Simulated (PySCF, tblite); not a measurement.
# C₇H₁₃BNP: geometry, infrared bands and NMR shifts

Aim: predict the infrared bands and NMR shifts of C₇H₁₃BNP (`C=C[C@@H]1C[P@H+]([BH2-]C#N)[C@H]1C`).

The runs use tblite 0.8.0 and PySCF 2.14.0, with density-fitted response routines of our own; the level of theory stands in each step. All values are computed, except where a source is named. Atoms are numbered from 0 throughout.

### Step 1. The starting structure

23 atoms, charge 0, multiplicity 1; geometry from: force field or distance geometry start.

Bonds of the start (Å): C0–C1 1.35, C1–C2 1.48, C2–C3 1.55, C3–P4 1.82, P4–B5 1.88, B5–C6 1.55, C6–N7 1.16, P4–C8 1.79, C8–C9 1.51, C8–C2 1.53, C0–H10 1.09, C0–H11 1.10, C1–H12 1.07, C2–H13 1.10, C3–H14 1.10, C3–H15 1.08, P4–H16 1.39, B5–H17 1.19, B5–H18 1.19, C8–H19 1.11, C9–H20 1.11, C9–H21 1.13, C9–H22 1.09.

### Step 2. Relaxing the molecule with GFN2-xTB

What the job is given:

```
{"job": {"kind": "relax", "xc": "GFN2-xTB", "basis": "xTB"}, "charge": 0, "multiplicity": 1}
C      3.438700    -0.508100    -0.092800
C      2.380400     0.209100    -0.522300
C      1.043500    -0.409500    -0.403500
C      0.075900    -0.061500    -1.562400
P     -1.256200    -0.399200    -0.362400
B     -2.840500     0.579700    -0.586500
C     -3.942200    -0.020300     0.332000
N     -4.764000    -0.448000     1.024200
C      0.099800     0.417500     0.479700
C      0.269100     0.127200     1.952600
H      4.455500    -0.112600    -0.144200
H      3.261100    -1.509700     0.316600
H      2.524100     1.197500    -0.907600
H      1.017400    -1.491200    -0.201700
H      0.164500    -0.807000    -2.360900
H      0.152100     0.978900    -1.847700
H     -1.369300    -1.775200    -0.170400
H     -3.245000     0.462600    -1.695900
H     -2.739800     1.743900    -0.340600
H      0.228500     1.488300     0.199600
H     -0.511800     0.689800     2.498300
H      1.250200     0.611600     2.219600
H      0.303400    -0.936800     2.186500
```

The run is started by

```bash
$ OMP_NUM_THREADS=1 python probes_run.py task.json out
```

This one command runs all jobs of the session in turn.

Standard output:

```text
step      E/eV     max force
  0    -766.35689    3.314
  1    -766.80982    2.443
  2    -766.92863    5.511
  3    -767.17195    2.052
  4    -767.30478    1.351
  5    -767.38989    0.639
  6    -767.45571    0.397
  7    -767.48032    0.372
  8    -767.51219    0.384
  9    -767.52557    0.235
 10    -767.53619    0.236
 11    -767.54510    0.214
 12    -767.55403    0.186
 13    -767.56226    0.220
 14    -767.56991    0.184
 15    -767.57575    0.167
 16    -767.58012    0.157
 17    -767.58398    0.128
 18    -767.58856    0.161
 19    -767.59457    0.172
 20    -767.60154    0.221
 21    -767.60865    0.229
 22    -767.61606    0.247
 23    -767.62494    0.279
 24    -767.63512    0.262
 25    -767.64308    0.217
 26    -767.64746    0.157
 27    -767.65060    0.154
 28    -767.65348    0.163
 29    -767.65579    0.097
 30    -767.65731    0.090
 31    -767.65847    0.091
 32    -767.65987    0.113
 33    -767.66176    0.102
 34    -767.66376    0.090
 35    -767.66532    0.077
 36    -767.66653    0.084
 37    -767.66777    0.091
 38    -767.66917    0.089
 39    -767.67050    0.076
 40    -767.67176    0.072
 41    -767.67310    0.102
 42    -767.67458    0.102
 43    -767.67602    0.078
 44    -767.67727    0.075
 45    -767.67835    0.070
 46    -767.67943    0.092
 47    -767.68055    0.098
 48    -767.68172    0.112
 49    -767.68298    0.107
 50    -767.68433    0.086
 51    -767.68562    0.073
 52    -767.68680    0.078
 53    -767.68804    0.092
 54    -767.68957    0.122
 55    -767.69128    0.120
 56    -767.69287    0.084
 57    -767.69408    0.078
 58    -767.69510    0.076
 59    -767.69622    0.089
 60    -767.69761    0.088
 61    -767.69906    0.088
 62    -767.70061    0.094
 63    -767.70231    0.098
 64    -767.70431    0.118
 65    -767.70615    0.134
 66    -767.70781    0.090
 67    -767.70901    0.141
 68    -767.71010    0.080
 69    -767.71100    0.064
 70    -767.71199    0.076
 71    -767.71306    0.073
 72    -767.71464    0.098
 73    -767.71638    0.109
 74    -767.71815    0.089
 75    -767.71945    0.199
 76    -767.72056    0.076
 77    -767.72157    0.090
 78    -767.72281    0.090
 79    -767.72372    0.089
 80    -767.72468    0.096
 81    -767.72565    0.076
 82    -767.72693    0.100
 83    -767.72844    0.107
 84    -767.72976    0.180
 85    -767.73036    0.271
 86    -767.73138    0.074
 87    -767.73192    0.060
 88    -767.73275    0.056
 89    -767.73354    0.063
 90    -767.73444    0.069
 91    -767.73500    0.092
 92    -767.73547    0.063
 93    -767.73588    0.049
 94    -767.73647    0.061
 95    -767.73712    0.060
 96    -767.73773    0.051
 97    -767.73819    0.044
 98    -767.73858    0.045
 99    -767.73899    0.050
100    -767.73941    0.051
101    -767.73977    0.072
102    -767.74010    0.043
103    -767.74043    0.041
104    -767.74101    0.037
105    -767.74145    0.040
106    -767.74194    0.044
107    -767.74220    0.042
108    -767.74240    0.049
109    -767.74258    0.043
110    -767.74276    0.036
111    -767.74288    0.024
112    -767.74295    0.023
113    -767.74304    0.030
114    -767.74317    0.028
115    -767.74331    0.078
116    -767.74344    0.022
117    -767.74353    0.018
118    -767.74362    0.020
119    -767.74377    0.027
120    -767.74398    0.028
121    -767.74420    0.025
122    -767.74434    0.022
123    -767.74445    0.021
124    -767.74454    0.021
125    -767.74461    0.015
126    -767.74466    0.013
127    -767.74470    0.015
128    -767.74476    0.017
129    -767.74482    0.017
130    -767.74487    0.014
131    -767.74491    0.012
132    -767.74494    0.013
133    -767.74497    0.013
134    -767.74500    0.013
135    -767.74503    0.011
136    -767.74506    0.012
137    -767.74509    0.015
138    -767.74513    0.015
139    -767.74517    0.017
140    -767.74521    0.012
141    -767.74524    0.013
142    -767.74527    0.014
143    -767.74532    0.016
144    -767.74538    0.015
145    -767.74544    0.016
146    -767.74550    0.018
147    -767.74557    0.024
148    -767.74563    0.024
149    -767.74569    0.018
150    -767.74573    0.011
151    -767.74575    0.011
152    -767.74578    0.011
153    -767.74580    0.011
154    -767.74584    0.011
155    -767.74587    0.014
156    -767.74592    0.017
157    -767.74598    0.020
158    -767.74603    0.021
159    -767.74608    0.016
160    -767.74613    0.016
161    -767.74619    0.018
162    -767.74626    0.019
163    -767.74634    0.020
164    -767.74643    0.020
165    -767.74651    0.018
166    -767.74657    0.017
167    -767.74662    0.014
168    -767.74665    0.013
169    -767.74667    0.011
170    -767.74669    0.009
```

Relaxation path: (not every step is listed)

```
step  energy from step 0 (eV)  largest force (eV/Å)
   0                   0.0000                3.3135
   1                  -0.4529                2.4434
   2                  -0.5717                5.5115
   3                  -0.8151                2.0521
   4                  -0.9479                1.3508
   5                  -1.0330                0.6387
   6                  -1.0988                0.3969
   7                  -1.1234                0.3718
   8                  -1.1553                0.3836
  23                  -1.2681                0.2786
  38                  -1.3123                0.0893
  53                  -1.3311                0.0920
  68                  -1.3532                0.0802
  83                  -1.3715                0.1066
  98                  -1.3817                0.0455
 113                  -1.3861                0.0305
 128                  -1.3879                0.0171
 143                  -1.3884                0.0155
 158                  -1.3891                0.0207
 165                  -1.3896                0.0182
 166                  -1.3897                0.0166
 167                  -1.3897                0.0141
 168                  -1.3898                0.0134
 169                  -1.3898                0.0110
 170                  -1.3898                0.0090
```

Close pairs (by a distance rule), those that changed most:

| bond | before (Å) | after (Å) | change (Å) |
| --- | --- | --- | --- |
| P4–C8 | 1.793 | 1.855 | +0.062 |
| P4–B5 | 1.876 | 1.923 | +0.047 |
| C9–H21 | 1.126 | 1.089 | -0.037 |
| C3–P4 | 1.824 | 1.854 | +0.030 |
| C0–C1 | 1.349 | 1.320 | -0.028 |
| C2–C8 | 1.534 | 1.554 | +0.020 |
| C0–H11 | 1.097 | 1.078 | -0.019 |
| C8–H19 | 1.114 | 1.096 | -0.018 |

The end geometry stands in the next job.

### Step 3. Infrared spectrum with GFN2-xTB

What the job is given:

```
{"job": {"kind": "ir", "xc": "GFN2-xTB", "basis": "xTB"}, "charge": 0, "multiplicity": 1}
C      3.531475    -0.056297    -0.198963
C      2.323212     0.387971    -0.492815
C      1.076121    -0.416575    -0.365876
C      0.182675    -0.458295    -1.629102
P     -1.345485    -0.342951    -0.585330
B     -2.915684     0.738997    -0.832144
C     -3.448595     0.708496     0.626044
N     -3.808508     0.678852     1.717009
C     -0.001447     0.185340     0.578391
C     -0.041746    -0.313227     2.009223
H      4.406723     0.562357    -0.295710
H      3.695736    -1.061773     0.152283
H      2.181854     1.402983    -0.841851
H      1.321317    -1.431362    -0.042856
H      0.299472    -1.326492    -2.274303
H      0.291904     0.446623    -2.230430
H     -1.488223    -1.674702    -0.189136
H     -3.641732     0.211973    -1.609661
H     -2.518717     1.816692    -1.150904
H      0.055250     1.279971     0.564051
H     -0.921701     0.078082     2.516920
H      0.847240     0.011313     2.547782
H     -0.085894    -1.400992     2.037457
```

Standard output:

```text
mode    cm-1     km/mol
  1      32.3      3.91
  2      39.2      3.96
  3      56.3      0.56
  4      73.7      1.71
  5     134.9      1.86
  6     151.9      2.53
  7     194.5      0.21
  8     227.7      0.11
  9     253.6      0.61
 10     305.3      1.73
 11     320.0      7.58
 12     335.6      3.62
 13     392.2      1.25
 14     433.2      0.59
 15     519.7      3.06
 16     587.6      0.13
 17     639.2      0.06
 18     671.0     17.01
 19     700.4      8.38
 20     742.7     10.78
 21     761.2     43.80
 22     808.8     37.00
 23     817.8     16.46
 24     848.5     13.25
 25     898.7      9.61
 26     902.0     13.64
 27     909.9     89.01
 28     960.8      1.46
 29     974.6     32.18
 30     991.1      5.36
 31    1022.3     15.36
 32    1027.1     10.41
 33    1049.5      2.77
 34    1095.6     11.21
 35    1124.2      5.48
 36    1148.2     22.88
 37    1150.1      9.83
 38    1162.0      0.53
 39    1196.1      3.05
 40    1233.5      0.51
 41    1260.5      1.54
 42    1294.7      1.22
 43    1313.3      2.40
 44    1407.4      5.58
 45    1416.8      0.86
 46    1430.5      2.44
 47    1485.9      6.96
 48    1489.2      2.94
 49    1709.9      5.58
 50    2263.3    230.83
 51    2343.2    155.55
 52    2437.9    104.60
 53    2480.8    132.34
 54    2913.5     14.06
 55    2956.3     15.13
 56    2967.8     20.58
 57    3002.3     16.34
 58    3018.1     29.54
 59    3022.7     22.58
 60    3031.6      6.14
 61    3054.3     32.47
 62    3102.9     21.89
 63    3132.0     42.00
```

Which atoms move in the most intense modes:

```csv
cm⁻¹,km/mol,atoms
761,43.8,"C3 27 %, P4 23 %, C8 14 %"
809,37.0,H16 48 %
910,89.0,"H16 27 %, H17 22 %"
2263,230.8,H16 97 %
2343,155.6,"C6 58 %, N7 42 %"
2438,104.6,H18 93 %
2481,132.3,H17 92 %
3132,42.0,"H10 68 %, H11 21 %"
```

### Step 4. NMR shieldings: PBE0/pcSseg-1

Same as in step 3 but for these lines:

```diff
@@ -1,2 +1,2 @@
-{"job": {"kind": "ir", "xc": "GFN2-xTB", "basis": "xTB"}, "charge": 0, "multiplicity": 1}
+{"job": {"kind": "nmr", "xc": "PBE0", "basis": "pcSseg-1"}, "charge": 0, "multiplicity": 1}
 C      3.531475    -0.056297    -0.198963
```

Method: GIAO PBE0/pcSseg-1 NMR shielding, non-relativistic, gas phase.

Standard output:

```text
coarse grid: 19440 points
cycle   1  E = -694.7206399373  dE =  1.246e+00  |g| = 5.381e-01  |ddm| = 4.305e+00
cycle   2  E = -694.6677612793  dE =  5.288e-02  |g| = 7.504e-01  |ddm| = 1.259e+00
cycle   3  E = -694.7907852128  dE = -1.230e-01  |g| = 2.348e-01  |ddm| = 7.132e-01
cycle   4  E = -694.8033010239  dE = -1.252e-02  |g| = 4.388e-02  |ddm| = 1.845e-01
cycle   5  E = -694.8036877533  dE = -3.867e-04  |g| = 1.438e-02  |ddm| = 4.904e-02
cycle   6  E = -694.8037463705  dE = -5.862e-05  |g| = 2.513e-03  |ddm| = 1.891e-02
cycle   7  E = -694.8037476443  dE = -1.274e-06  |g| = 1.172e-03  |ddm| = 3.682e-03
final grid: 182424 points
cycle   8  E = -694.8640474858  dE = -5.713e-05  |g| = 9.934e-03  |ddm| = 4.793e-02
cycle   9  E = -694.8640353540  dE =  1.213e-05  |g| = 1.215e-02  |ddm| = 2.089e-02
cycle  10  E = -694.8640727137  dE = -3.736e-05  |g| = 2.289e-03  |ddm| = 1.292e-02
cycle  11  E = -694.8640740165  dE = -1.303e-06  |g| = 5.262e-04  |ddm| = 2.229e-03
cycle  12  E = -694.8640740646  dE = -4.812e-08  |g| = 2.512e-04  |ddm| = 4.895e-04
cycle  13  E = -694.8640740771  dE = -1.245e-08  |g| = 7.613e-05  |ddm| = 2.089e-04
cycle  14  E = -694.8640740785  dE = -1.480e-09  |g| = 1.654e-05  |ddm| = 8.661e-05
cycle  15  E = -694.8640740786  dE = -6.662e-11  |g| = 5.091e-06  |ddm| = 1.840e-05
converged SCF energy = -694.8640740786

GIAO shielding tensors (ppm)
atom      isotropic    diamagn.    paramagn.     s11        s22        s33       span
  0 C       63.228     253.452    -190.224    -45.794     77.045    158.433    204.227
  1 C       37.969     255.537    -217.568    -79.556     54.383    139.081    218.637
  2 C      134.797     255.015    -120.219    121.256    131.726    151.409     30.153
  3 C      157.479     257.861    -100.383    139.632    150.617    182.188     42.556
  4 P      338.584     970.330    -631.746    286.239    333.215    396.300    110.061
  5 B      147.936     188.254     -40.318    143.476    145.567    154.765     11.289
  6 C       55.584     263.291    -207.706    -63.574    -58.916    289.244    352.818
  7 N      -70.603     338.738    -409.341   -262.909   -237.254    288.353    551.262
  8 C      142.334     257.427    -115.093    119.952    142.733    164.318     44.367
  9 C      165.512     248.994     -83.482    150.532    160.799    185.204     34.672
 10 H       26.317      28.222      -1.905     23.485     24.969     30.497      7.011
 11 H       26.275      31.960      -5.684     22.556     25.291     30.979      8.423
 12 H       25.699      32.594      -6.895     22.975     24.292     29.830      6.855
 13 H       29.114      37.431      -8.317     27.264     27.929     32.148      4.884
 14 H       29.301      32.407      -3.106     25.671     26.168     36.063     10.392
 15 H       29.588      33.630      -4.043     26.492     28.215     34.056      7.564
 16 H       26.869      33.583      -6.714     24.238     25.922     30.448      6.210
 17 H       30.071      27.100       2.971     26.665     28.672     34.876      8.211
 18 H       29.945      28.529       1.416     26.806     29.501     33.528      6.722
 19 H       29.143      36.522      -7.378     27.753     28.563     31.113      3.360
 20 H       29.433      32.676      -3.244     23.899     28.284     36.114     12.215
 21 H       30.108      31.735      -1.627     25.573     27.729     37.022     11.449
 22 H       30.667      33.377      -2.710     27.070     29.079     35.852      8.782
```

It took 2.9 min on 1 thread, shared host.

The references, computed at this level on geometries of the same kind, shield at (ppm): ¹H TMS 31.72, ¹³C TMS 186.9, ¹⁵N NH3 267.7, ³¹P H3PO4 318.4, ¹¹B BF3·OEt2 100.1. Their shielding less the atom's gives the shift. The references are single molecules in the gas phase, so shifts against H2O, NH3, PH3, H3PO4 or CFCl3 are not on the usual liquid scales and can be off by tens of ppm. Atoms listed in one row are averaged.

```
        atoms                                                      environment  σ (ppm)  δ (ppm)  δ scaled to CDCl3
           C1                                                        alkene CH     38.0    149.0              143.5
           C6                                                   nitrile carbon     55.6    131.3              126.3
           C0                                             terminal =CH2 carbon     63.2    123.7              118.8
           C2                                                   allylic sp3 CH    134.8     52.1               49.0
           C8                                               sp3 CH bonded to P    142.3     44.6               41.6
           C3                                              sp3 CH2 bonded to P    157.5     29.4               26.8
           C9                                                    methyl carbon    165.5     21.4               19.0
          H12                                         hydrogen on an alkene CH    25.70     6.02               5.78
          H11                               hydrogen on a terminal =CH2 carbon    26.28     5.44               5.24
          H10                               hydrogen on a terminal =CH2 carbon    26.32     5.40               5.20
          H16  hydrogen on a phosphorus bonded to 2 C, B, in a 4-membered ring    26.87     4.85                  –
          H13                                    hydrogen on an allylic sp3 CH    29.11     2.60               2.56
          H19                                hydrogen on an sp3 CH bonded to P    29.14     2.57               2.53
          H14                               hydrogen on an sp3 CH2 bonded to P    29.30     2.42               2.38
          H15                               hydrogen on an sp3 CH2 bonded to P    29.59     2.13               2.11
          H18                               hydrogen on a boron bonded to C, P    29.95     1.77                  –
H20, H21, H22                                      hydrogen on a methyl carbon    30.07     1.65               1.66
          H17                               hydrogen on a boron bonded to C, P    30.07     1.65                  –
           P4             phosphorus bonded to 2 C, B, H, in a 4-membered ring    338.6    -20.2                  –
           B5                                        boron bonded to C, P, 2 H    147.9    -47.9                  –
           N7                                                 nitrile nitrogen    -70.6    338.3                  –
```

The scaled column applies a straight-line fit of computed shieldings to shifts measured in CDCl3 (root-mean-square error 0.16 ppm for H, 1.9 ppm for C).

The run also stored atomic charges by several schemes (e):

```csv
atoms,Mulliken,IAO,Hirshfeld,ESP fit
C0,-0.12,-0.31,-0.09,-0.44
C1,-0.13,-0.14,-0.04,-0.16
C2,-0.26,-0.11,-0.02,0.13
C3,-0.32,-0.44,-0.10,-0.38
P4,0.37,0.87,0.36,0.37
B5,-0.03,-0.53,-0.08,-0.23
C6,-0.10,0.05,-0.01,0.32
N7,-0.28,-0.28,-0.26,-0.51
C8,-0.46,-0.27,-0.04,0.03
C9,-0.18,-0.42,-0.12,-0.46
```

Mayer bond orders: C0–C1 1.99, C1–C2 1.00, C2–C3 0.97, C3–P4 0.98, P4–B5 0.77, B5–C6 0.86, C6–N7 2.92, P4–C8 0.93, C8–C9 1.04, C8–C2 0.91.

Ring of atoms C2, C3, P4, C8: NICS(0) -2.4, NICS(1) -1.8, NICS(1)zz 4.7 ppm (means of both faces).

### Step 5. Summary of results

```
                                                              quantity                                                                 value
                             strongest single infrared mode (GFN2-xTB)                                                 2263 cm⁻¹, 231 km/mol
                                          zero-point energy (GFN2-xTB)                                                        113.5 kcal/mol
                                ¹³C shifts against TMS (PBE0/pcSseg-1)                       149.0, 131.3, 123.7, 52.1, 44.6, 29.4, 21.4 ppm
¹H shifts against TMS (PBE0/pcSseg-1, means over atoms taken as alike)  6.02, 5.44, 5.40, 4.85, 2.60, 2.57, 2.42, 2.13, 1.77, 1.65, 1.65 ppm
                              ³¹P shifts against H3PO4 (PBE0/pcSseg-1)                                                             -20.2 ppm
                           ¹¹B shifts against BF3·OEt2 (PBE0/pcSseg-1)                                                             -47.9 ppm
                                ¹⁵N shifts against NH3 (PBE0/pcSseg-1)                                                             338.3 ppm
```

What this shows: The optimisation took 170 steps and gained 1.390 eV; among the close pairs (by a distance rule), P4–C8 changed most, from 1.793 to 1.855 Å. No mode is imaginary among the 63: a minimum at this level. The strongest single mode, at 2263 cm⁻¹, moves mainly H16. GFN2-xTB is a fitted tight-binding method: band positions and strengths are rough. Its intensities can rank the bands wrongly. C1 (alkene CH) lies farthest downfield among carbon, at 149.0 ppm; an sp2 carbon of a C=C bond. The most deshielded hydrogen is H12 (hydrogen on an alkene CH), at 6.02 ppm: olefinic region. At PBE0/pcSseg-1: The largest span, 551 ppm, is at N7, where the paramagnetic term is -409 ppm.
